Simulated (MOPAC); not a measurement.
# SiH4SO3 (SMILES O[Si](O)(O)S): PM6

What is the adiabatic ionisation energy of SiH4SO3 at PM6? 

The calculation is run with MOPAC 23.2.5.

4 further runs of the same task are left out: 4 set aside as unsound or not needed.

## (1) The molecule

SiH4SO3: 9 atoms, total charge 0, spin state singlet. As SMILES, `O[Si](O)(O)S`. All atoms were displaced at random from a relaxed shape. The run starts from this shape.

Bond lengths: O1–Si2 1.617 Å, Si2–O3 1.635 Å, Si2–O4 1.637 Å, Si2–S5 2.104 Å, O1–H6 0.966 Å, O3–H7 0.928 Å, O4–H8 0.952 Å, S5–H9 1.361 Å. Angles: O1–Si2–O3 105.8°, O1–Si2–O4 115.9°, O1–Si2–S5 106.9°, O3–Si2–O4 106.2°, O3–Si2–S5 116.5°, O4–Si2–S5 105.9°, Si2–O1–H6 116.0°, Si2–O3–H7 116.3°, Si2–O4–H8 117.3°, Si2–S5–H9 93.8°.

## (2) A structure relaxation at PM6

Input file h4o3ssi.mop:

```
PM6 GNORM=0.05 EF CYCLES=300 DISP MULLIK BONDS THREADS=1 AUX(PRECISION=6)
H4O3SSi

O     -1.119577     0.999238    -0.490000
Si    -0.025329    -0.094039    -0.020057
O      0.923554    -0.364069    -1.324092
O     -0.617593    -1.553697     0.423824
S      0.923714     0.687137     1.687952
H     -1.372475     0.971250    -1.421586
H      1.543203    -1.050798    -1.247188
H     -1.154709    -1.587184     1.209184
H      0.984838     1.951045     1.187654
```

The run is started by

```sh
mopac h4o3ssi.mop
```

h4o3ssi.out, cut to the lines that bear on the results:

```text
MOPAC v23.2.5
PM6 CALCULATION RESULTS
[...]
 *  GNORM      - EXIT WHEN GRADIENT NORM DROPS BELOW 0.050
[...]
           Empirical Formula: H4 O3 Si S  =     9 atoms
      MOLECULAR POINT GROUP   :   C1
[...]
 CYCLE:     1 TIME:   0.008 TIME LEFT:  2.00D  GRAD.:    51.910 HEAT: -232.1444
[...]
 CYCLE:    55 TIME:   0.000 TIME LEFT:  2.00D  GRAD.:     0.029 HEAT: -256.0362
[...]
     SCF FIELD WAS ACHIEVED
[...]
                              SUM =       -256.03616 KCAL/MOL = FINAL HEAT OF FORMATION
          TOTAL ENERGY            =      -1182.00876 EV
          ELECTRONIC ENERGY       =      -3400.57027 EV
          CORE-CORE REPULSION     =       2218.56151 EV
          COSMO AREA              =        119.87 SQUARE ANGSTROMS
          COSMO VOLUME            =        107.37 CUBIC ANGSTROMS
          GRADIENT NORM           =          0.02876          =       0.00959 PER ATOM
          IONIZATION POTENTIAL    =          8.728073 EV
          HOMO LUMO ENERGIES (EV) =         -8.728  0.346
          NO. OF FILLED LEVELS    =         16
          MOLECULAR WEIGHT        =        112.1753         POINT GROUP:  Cs
[...]
                             CARTESIAN COORDINATES
   1    O       -1.080308155     0.893096667    -0.597613482
   2   Si       -0.058195023    -0.135564539    -0.043717748
   3    O        1.047661497    -0.447227521    -1.087513293
   4    O       -0.707554659    -1.393032124     0.577389393
   5    S        0.866045974     0.728807654     1.606204983
   6    H       -1.716674114     1.406398112    -0.949865937
   7    H        1.623084704    -0.696477492    -1.719445906
   8    H       -1.111047332    -2.136788837     0.861026258
   9    H        1.411728763     1.809453590     0.996632202
           Empirical Formula: H4 O3 Si S  =     9 atoms
      MOLECULAR POINT GROUP   :   Cs
[...]
              NET ATOMIC CHARGES AND DIPOLE CONTRIBUTIONS
  ATOM NO.   TYPE          CHARGE      No. of ELECS.   s-Pop       p-Pop       d-Pop
    1          O          -0.437510        6.4375     1.53191     4.90560
    2         Si           0.337989        3.6620     0.83293     1.23217     1.59692
    3          O          -0.437497        6.4375     1.53192     4.90557
    4          O          -0.421532        6.4215     1.53032     4.89121
    5          S          -0.294508        6.2945     1.90050     4.29355     0.10046
    6          H           0.353917        0.6461     0.64608
    7          H           0.353919        0.6461     0.64608
    8          H           0.354168        0.6458     0.64583
    9          H           0.191053        0.8089     0.80895
 DIPOLE           X         Y         Z       TOTAL
 POINT-CHG.    -0.572    -0.135    -2.129     2.209
 HYBRID        -0.428    -0.513    -0.450     0.805
 SUM           -1.000    -0.648    -2.579     2.841
[...]
 * JOB ENDED NORMALLY *
[...]
```

It took 0.22 s on 1 thread of Arm Neoverse V1, shared host.

Step by step:

```csv
step,energy from the first frame kept (eV),largest force (eV/Å)
0,0.0000,1.2120
3,-0.3352,1.8815
6,-0.7738,1.1334
9,-0.9464,0.4778
12,-1.0060,0.4355
15,-1.0215,0.1148
18,-1.0256,0.0584
21,-1.0274,0.0423
24,-1.0278,0.0279
27,-1.0289,0.0646
30,-1.0308,0.0976
33,-1.0327,0.0462
36,-1.0352,0.0925
39,-1.0357,0.0203
42,-1.0360,0.0132
45,-1.0360,0.0078
48,-1.0360,0.0063
51,-1.0360,0.0015
54,-1.0360,0.0006
```

After the run. Bond lengths: O1–Si2 1.552 Å, Si2–O3 1.552 Å, Si2–O4 1.546 Å, Si2–S5 2.079 Å, O1–H6 0.890 Å, O3–H7 0.890 Å, O4–H8 0.892 Å, S5–H9 1.355 Å. Angles: O1–Si2–O3 111.2°, O1–Si2–O4 113.9°, O1–Si2–S5 107.5°, O3–Si2–O4 114.0°, O3–Si2–S5 107.5°, O4–Si2–S5 101.9°, Si2–O1–H6 173.7°, Si2–O3–H7 173.7°, Si2–O4–H8 174.7°, Si2–S5–H9 98.8°.

## (3) The doublet cation: a structure relaxation at PM6

Input file input.mop:

```
PM6 CHARGE=1 UHF DOUBLET CYCLES=300 GNORM=0.05 DISP AUX(PRECISION=6) THREADS=1
PM6 optimise

O -1.080308 1 0.893097 1 -0.597613 1
Si -0.058195 1 -0.135565 1 -0.043718 1
O 1.047661 1 -0.447228 1 -1.087513 1
O -0.707555 1 -1.393032 1 0.577389 1
S 0.866046 1 0.728808 1 1.606205 1
H -1.716674 1 1.406398 1 -0.949866 1
H 1.623085 1 -0.696477 1 -1.719446 1
H -1.111047 1 -2.136789 1 0.861026 1
H 1.411729 1 1.809454 1 0.996632 1
```

The run is started by

```sh
mopac input.mop
```

input.out:

```text
MOPAC v23.2.5
PM6 CALCULATION RESULTS

 *  PM6        - The PM6 Hamiltonian to be used
 *  DOUBLET    - SPIN STATE DEFINED AS A DOUBLET
 *  UHF        - UNRESTRICTED HARTREE-FOCK CALCULATION
 *
 *
 *
 *                 CHARGE ON SYSTEM = +1
 *
 *
 *
 *  THREADS=1  - MULTI-THREADING NOT USED
 *  CYCLES=    - DO A MAXIMUM OF 300 STEPS
 *  GNORM      - EXIT WHEN GRADIENT NORM DROPS BELOW 0.050
 *  AUX        - OUTPUT AUXILIARY INFORMATION
 *  DISP       - PRINT DISPERSION AND HYDROGEN BOND ENERGIES
PM6 CHARGE=1 UHF DOUBLET CYCLES=300 GNORM=0.05 DISP AUX(PRECISION=6) THREADS=1
 PM6 optimise

   ATOM   CHEMICAL          X               Y               Z
  NUMBER   SYMBOL      (ANGSTROMS)     (ANGSTROMS)     (ANGSTROMS)

     1       O         -1.08030800  *   0.89309700  *  -0.59761300  *
     2      Si         -0.05819500  *  -0.13556500  *  -0.04371800  *
     3       O          1.04766100  *  -0.44722800  *  -1.08751300  *
     4       O         -0.70755500  *  -1.39303200  *   0.57738900  *
     5       S          0.86604600  *   0.72880800  *   1.60620500  *
     6       H         -1.71667400  *   1.40639800  *  -0.94986600  *
     7       H          1.62308500  *  -0.69647700  *  -1.71944600  *
     8       H         -1.11104700  *  -2.13678900  *   0.86102600  *
     9       H          1.41172900  *   1.80945400  *   0.99663200  *

          CARTESIAN COORDINATES

    NO.       ATOM           X           Y           Z

     1         O         -1.0803      0.8931     -0.5976
     2        Si         -0.0582     -0.1356     -0.0437
     3         O          1.0477     -0.4472     -1.0875
     4         O         -0.7076     -1.3930      0.5774
     5         S          0.8660      0.7288      1.6062
     6         H         -1.7167      1.4064     -0.9499
     7         H          1.6231     -0.6965     -1.7194
     8         H         -1.1110     -2.1368      0.8610
     9         H          1.4117      1.8095      0.9966

           Empirical Formula: H4 O3 Si S  =     9 atoms

      MOLECULAR POINT GROUP   :   Cs

 DOUBLET STATE CALCULATION

          UHF CALCULATION, NO. OF ALPHA ELECTRONS =   16
                           NO. OF BETA  ELECTRONS =   15

          Geometry optimization using EF

          DIAGONAL MATRIX USED AS START HESSIAN

 CYCLE:     1 TIME:   0.008 TIME LEFT:  2.00D  GRAD.:    78.923 HEAT: -63.22716
 CYCLE:     2 TIME:   0.016 TIME LEFT:  2.00D  GRAD.:    45.314 HEAT: -65.50933
 CYCLE:     3 TIME:   0.000 TIME LEFT:  2.00D  GRAD.:    38.569 HEAT: -66.05920
 CYCLE:     4 TIME:   0.008 TIME LEFT:  2.00D  GRAD.:    25.449 HEAT: -66.56828
 CYCLE:     5 TIME:   0.000 TIME LEFT:  2.00D  GRAD.:    13.637 HEAT: -66.80927
 CYCLE:     6 TIME:   0.008 TIME LEFT:  2.00D  GRAD.:    11.681 HEAT: -66.85769
 CYCLE:     7 TIME:   0.000 TIME LEFT:  2.00D  GRAD.:     4.361 HEAT: -66.94576
 CYCLE:     8 TIME:   0.008 TIME LEFT:  2.00D  GRAD.:     3.776 HEAT: -66.97844
 CYCLE:     9 TIME:   0.000 TIME LEFT:  2.00D  GRAD.:     3.280 HEAT: -67.01456
 CYCLE:    10 TIME:   0.008 TIME LEFT:  2.00D  GRAD.:     2.235 HEAT: -67.02998
 CYCLE:    11 TIME:   0.008 TIME LEFT:  2.00D  GRAD.:     2.498 HEAT: -67.03731
 CYCLE:    12 TIME:   0.000 TIME LEFT:  2.00D  GRAD.:     1.939 HEAT: -67.04328
 CYCLE:    13 TIME:   0.008 TIME LEFT:  2.00D  GRAD.:     1.355 HEAT: -67.05062
 CYCLE:    14 TIME:   0.000 TIME LEFT:  2.00D  GRAD.:     0.912 HEAT: -67.05504
 CYCLE:    15 TIME:   0.008 TIME LEFT:  2.00D  GRAD.:     0.734 HEAT: -67.05705
 CYCLE:    16 TIME:   0.000 TIME LEFT:  2.00D  GRAD.:     0.590 HEAT: -67.05862
 CYCLE:    17 TIME:   0.008 TIME LEFT:  2.00D  GRAD.:     0.438 HEAT: -67.05943
 CYCLE:    18 TIME:   0.000 TIME LEFT:  2.00D  GRAD.:     0.343 HEAT: -67.05992
 CYCLE:    19 TIME:   0.008 TIME LEFT:  2.00D  GRAD.:     0.321 HEAT: -67.06023
 CYCLE:    20 TIME:   0.000 TIME LEFT:  2.00D  GRAD.:     0.297 HEAT: -67.06050
 CYCLE:    21 TIME:   0.008 TIME LEFT:  2.00D  GRAD.:     0.248 HEAT: -67.06070
 CYCLE:    22 TIME:   0.008 TIME LEFT:  2.00D  GRAD.:     0.205 HEAT: -67.06087
 CYCLE:    23 TIME:   0.000 TIME LEFT:  2.00D  GRAD.:     0.189 HEAT: -67.06099
 CYCLE:    24 TIME:   0.008 TIME LEFT:  2.00D  GRAD.:     0.173 HEAT: -67.06107
 CYCLE:    25 TIME:   0.000 TIME LEFT:  2.00D  GRAD.:     0.158 HEAT: -67.06113
 CYCLE:    26 TIME:   0.008 TIME LEFT:  2.00D  GRAD.:     0.148 HEAT: -67.06119
 CYCLE:    27 TIME:   0.000 TIME LEFT:  2.00D  GRAD.:     0.133 HEAT: -67.06124
 CYCLE:    28 TIME:   0.008 TIME LEFT:  2.00D  GRAD.:     0.106 HEAT: -67.06128
 CYCLE:    29 TIME:   0.000 TIME LEFT:  2.00D  GRAD.:     0.086 HEAT: -67.06130
 CYCLE:    30 TIME:   0.008 TIME LEFT:  2.00D  GRAD.:     0.077 HEAT: -67.06132
 CYCLE:    31 TIME:   0.000 TIME LEFT:  2.00D  GRAD.:     0.083 HEAT: -67.06136
 CYCLE:    32 TIME:   0.008 TIME LEFT:  2.00D  GRAD.:     0.071 HEAT: -67.06138
 CYCLE:    33 TIME:   0.000 TIME LEFT:  2.00D  GRAD.:     0.040 HEAT: -67.06139

     GRADIENT =  0.03952 IS LESS THAN CUTOFF =  0.05000

 -------------------------------------------------------------------------------
 PM6 CHARGE=1 UHF DOUBLET CYCLES=300 GNORM=0.05 DISP AUX(PRECISION=6) THREADS=1
 PM6 optimise

     GEOMETRY OPTIMISED USING EIGENVECTOR FOLLOWING (EF).
     SCF FIELD WAS ACHIEVED

                              PM6 CALCULATION

          FINAL HEAT OF FORMATION =        -67.06139 KCAL/MOL =    -280.58486 KJ/MOL

          TOTAL ENERGY            =     -27068.79473 KCAL/MOL = ELECTRONIC ENERGY + CORE-CORE REPULSION
          ENERGY OF ATOMS         =      27001.73334 KCAL/MOL
                              SUM =        -67.06139 KCAL/MOL
          DISPERSION ENERGY       =          0.00000 KCAL/MOL
                              SUM =        -67.06139 KCAL/MOL = FINAL HEAT OF FORMATION

          TOTAL ENERGY            =      -1173.81404 EV
          ELECTRONIC ENERGY       =      -3389.36085 EV
          CORE-CORE REPULSION     =       2215.54681 EV
          COSMO AREA              =        120.54 SQUARE ANGSTROMS
          COSMO VOLUME            =        107.93 CUBIC ANGSTROMS

          GRADIENT NORM           =          0.03952          =       0.01317 PER ATOM
          IONIZATION POTENTIAL    =         15.044110 EV
          ALPHA SOMO LUMO (EV)    =        -15.669 -5.309
          BETA  SOMO LUMO (EV)    =        -15.044 -7.641
          NO. OF ALPHA ELECTRONS  =         16
          NO. OF BETA  ELECTRONS  =         15
          MOLECULAR WEIGHT        =        112.1753         POINT GROUP:  Cs

          MOLECULAR DIMENSIONS (Angstroms)

            Atom       Atom       Distance
            H     9    H     8     4.76223
            H     6    H     7     4.10575
            H     6    S     5     2.89700

          SCF CALCULATIONS        =         35

          WALL-CLOCK TIME         =      0.164 SECONDS
          COMPUTATION TIME        =      0.160 SECONDS

   ATOM   CHEMICAL          X               Y               Z
  NUMBER   SYMBOL      (ANGSTROMS)     (ANGSTROMS)     (ANGSTROMS)

     1       O         -1.07872635  *   0.92191989  *  -0.54190507  *
     2      Si         -0.10047976  *  -0.17822710  *  -0.11091603  *
     3       O          1.08944146  *  -0.44545139  *  -1.04131502  *
     4       O         -0.70487006  *  -1.39549568  *   0.59734925  *
     5       S          0.86470927  *   0.73829808  *   1.56223776  *
     6       H         -1.72907829  *   1.45565239  *  -0.91968057  *
     7       H          1.67976646  *  -0.69387921  *  -1.70492343  *
     8       H         -1.12714055  *  -2.16621088  *   0.87440613  *
     9       H          1.43083426  *   1.84660430  *   1.05569689  *

                             CARTESIAN COORDINATES

   1    O       -1.078726353     0.921919891    -0.541905071
   2   Si       -0.100479759    -0.178227097    -0.110916033
   3    O        1.089441462    -0.445451391    -1.041315015
   4    O       -0.704870065    -1.395495676     0.597349252
   5    S        0.864709271     0.738298083     1.562237758
   6    H       -1.729078291     1.455652393    -0.919680574
   7    H        1.679766462    -0.693879213    -1.704923428
   8    H       -1.127140548    -2.166210877     0.874406134
   9    H        1.430834263     1.846604304     1.055696886

           Empirical Formula: H4 O3 Si S  =     9 atoms

      MOLECULAR POINT GROUP   :   Cs

          ALPHA EIGENVALUES
 -35.38809 -35.37636 -35.14694 -34.42491 -26.60517 -23.97332 -23.95360 -19.93518
 -19.61124 -19.60508 -19.15738 -18.83450 -18.14676 -17.14822 -15.77500 -15.66946
  -5.30872  -5.20738  -4.22371  -4.10520  -4.00367  -3.94027  -2.83463  -2.82482
  -2.29407  -2.11277  -1.91152  -1.89900  -1.17901   0.30233   0.33507   1.97716
   2.12908   2.16751

           BETA EIGENVALUES
 -35.32806 -35.32520 -34.55489 -30.93789 -26.44961 -23.94170 -23.94081 -19.80920
 -19.57440 -19.56992 -18.84814 -18.63495 -17.93304 -17.10185 -15.04411  -7.64133
  -5.72936  -4.98748  -4.13813  -4.13496  -3.96238  -3.91363  -2.86303  -2.74583
  -2.23055  -1.97614  -1.90255  -1.89378  -1.09910   0.31689   0.33743   1.98705
   2.13506   2.16438

              NET ATOMIC CHARGES AND DIPOLE CONTRIBUTIONS

  ATOM NO.   TYPE          CHARGE      No. of ELECS.   s-Pop       p-Pop       d-Pop
    1          O          -0.430229        6.4302     1.54859     4.88164
    2         Si           0.491499        3.5085     0.74806     1.17832     1.58212
    3          O          -0.430075        6.4301     1.54857     4.88150
    4          O          -0.425925        6.4259     1.54591     4.88001
    5          S           0.441058        5.5589     1.87166     3.53135     0.15593
    6          H           0.390294        0.6097     0.60971
    7          H           0.390305        0.6097     0.60969
    8          H           0.390333        0.6097     0.60967
    9          H           0.182739        0.8173     0.81726
 DIPOLE           X         Y         Z       TOTAL
 POINT-CHG.     1.464     1.812     1.436     2.737
 HYBRID        -0.462    -0.524    -0.579     0.907
 SUM            1.002     1.289     0.858     1.844

          ATOMIC ORBITAL ELECTRON POPULATIONS

     Atom    s        px        py        pz      x^2-y^2     xz        z^2       yz        xy
    1  O   1.54859   1.58248   1.59952   1.69964
    2 Si   0.74806   0.39534   0.39527   0.38770   0.31292   0.32911   0.27717   0.31935   0.34358
    3  O   1.54857   1.56360   1.75166   1.56624
    4  O   1.54591   1.69400   1.49436   1.69165
    5  S   1.87166   1.04623   1.05293   1.43219   0.02544   0.01776   0.01599   0.04009   0.05666
    6  H   0.60971
    7  H   0.60969
    8  H   0.60967
    9  H   0.81726

                    (SZ)    =    0.500000
                    (S**2)  =    0.763164

          ATOMIC ORBITAL SPIN POPULATIONS

    Atom   Total    s     px     py     pz   x^2-y^2  xz     z^2    yz     xy
         Atomic
    1  O  0.0178  0.002  0.001  0.004  0.011
    2 Si -0.0428 -0.013 -0.002 -0.002 -0.007 -0.001 -0.005 -0.005 -0.004 -0.003
    3  O  0.0181  0.002  0.006  0.001  0.008
    4  O  0.0047 -0.000  0.003  0.001  0.001
    5  S  1.0300  0.030  0.685  0.295  0.058 -0.007 -0.002 -0.002 -0.009 -0.018
    6  H -0.0013 -0.001
    7  H -0.0013 -0.001
    8  H -0.0011 -0.001
    9  H -0.0241 -0.024

 *                    *
 * JOB ENDED NORMALLY *
 *                    *

 TOTAL JOB TIME:             0.16 SECONDS

 == MOPAC DONE ==
```

Wall time 0.18 s (1 thread of Arm Neoverse V1, shared host).

The path in brief:

```csv
step,energy from the first frame kept (eV),largest force (eV/Å)
0,0.0000,2.5790
2,-0.1228,1.0713
4,-0.1553,0.3654
6,-0.1613,0.1154
8,-0.1642,0.0730
10,-0.1652,0.0703
12,-0.1658,0.0362
14,-0.1661,0.0131
16,-0.1662,0.0092
18,-0.1662,0.0072
20,-0.1662,0.0050
22,-0.1663,0.0038
24,-0.1663,0.0046
26,-0.1663,0.0030
28,-0.1663,0.0019
30,-0.1663,0.0022
32,-0.1663,0.0010
```

After the run. Bond lengths: O1–Si2 1.534 Å, Si2–O3 1.534 Å, Si2–O4 1.533 Å, Si2–S5 2.138 Å, O1–H6 0.922 Å, O3–H7 0.922 Å, O4–H8 0.921 Å, S5–H9 1.344 Å. Angles: O1–Si2–O3 116.7°, O1–Si2–O4 116.6°, O1–Si2–S5 101.6°, O3–Si2–O4 116.6°, O3–Si2–S5 101.5°, O4–Si2–S5 99.0°, Si2–O1–H6 168.5°, Si2–O3–H7 168.5°, Si2–O4–H8 169.7°, Si2–S5–H9 104.4°.

## (4) Summary of results

Level: PM6.

| quantity | value |
| --- | --- |
| run 1, PM6: total energy at the end | -43.43802 Eh |
| run 1, PM6: dipole moment | 2.84 D |
| run 1, PM6: HOMO energy | -8.73 eV |
| run 1, PM6: LUMO energy | 0.35 eV |
| run 1, PM6: HOMO–LUMO gap | 9.07 eV |
| run 1, PM6: heat of formation | -256.0 kcal/mol |
| doublet cation: total energy at the end | -43.13687 Eh |
| doublet cation: HOMO energy (over α and β) | -15.04 eV |
| doublet cation: LUMO energy (over α and β) | -7.64 eV |
| doublet cation: heat of formation | -67.1 kcal/mol |
| doublet cation: ⟨S²⟩ | 0.763 |
| adiabatic ionisation energy (to the doublet cation, no zero-point term) | 8.195 eV |

In words: The adiabatic ionisation energy (to the doublet cation, no zero-point term) is 8.19 eV (189 kcal/mol). The optimisation (run 1, PM6) took 54 steps and changed the energy by -1.036 eV. The optimisation (doublet cation) took 32 steps and changed the energy by -0.166 eV.
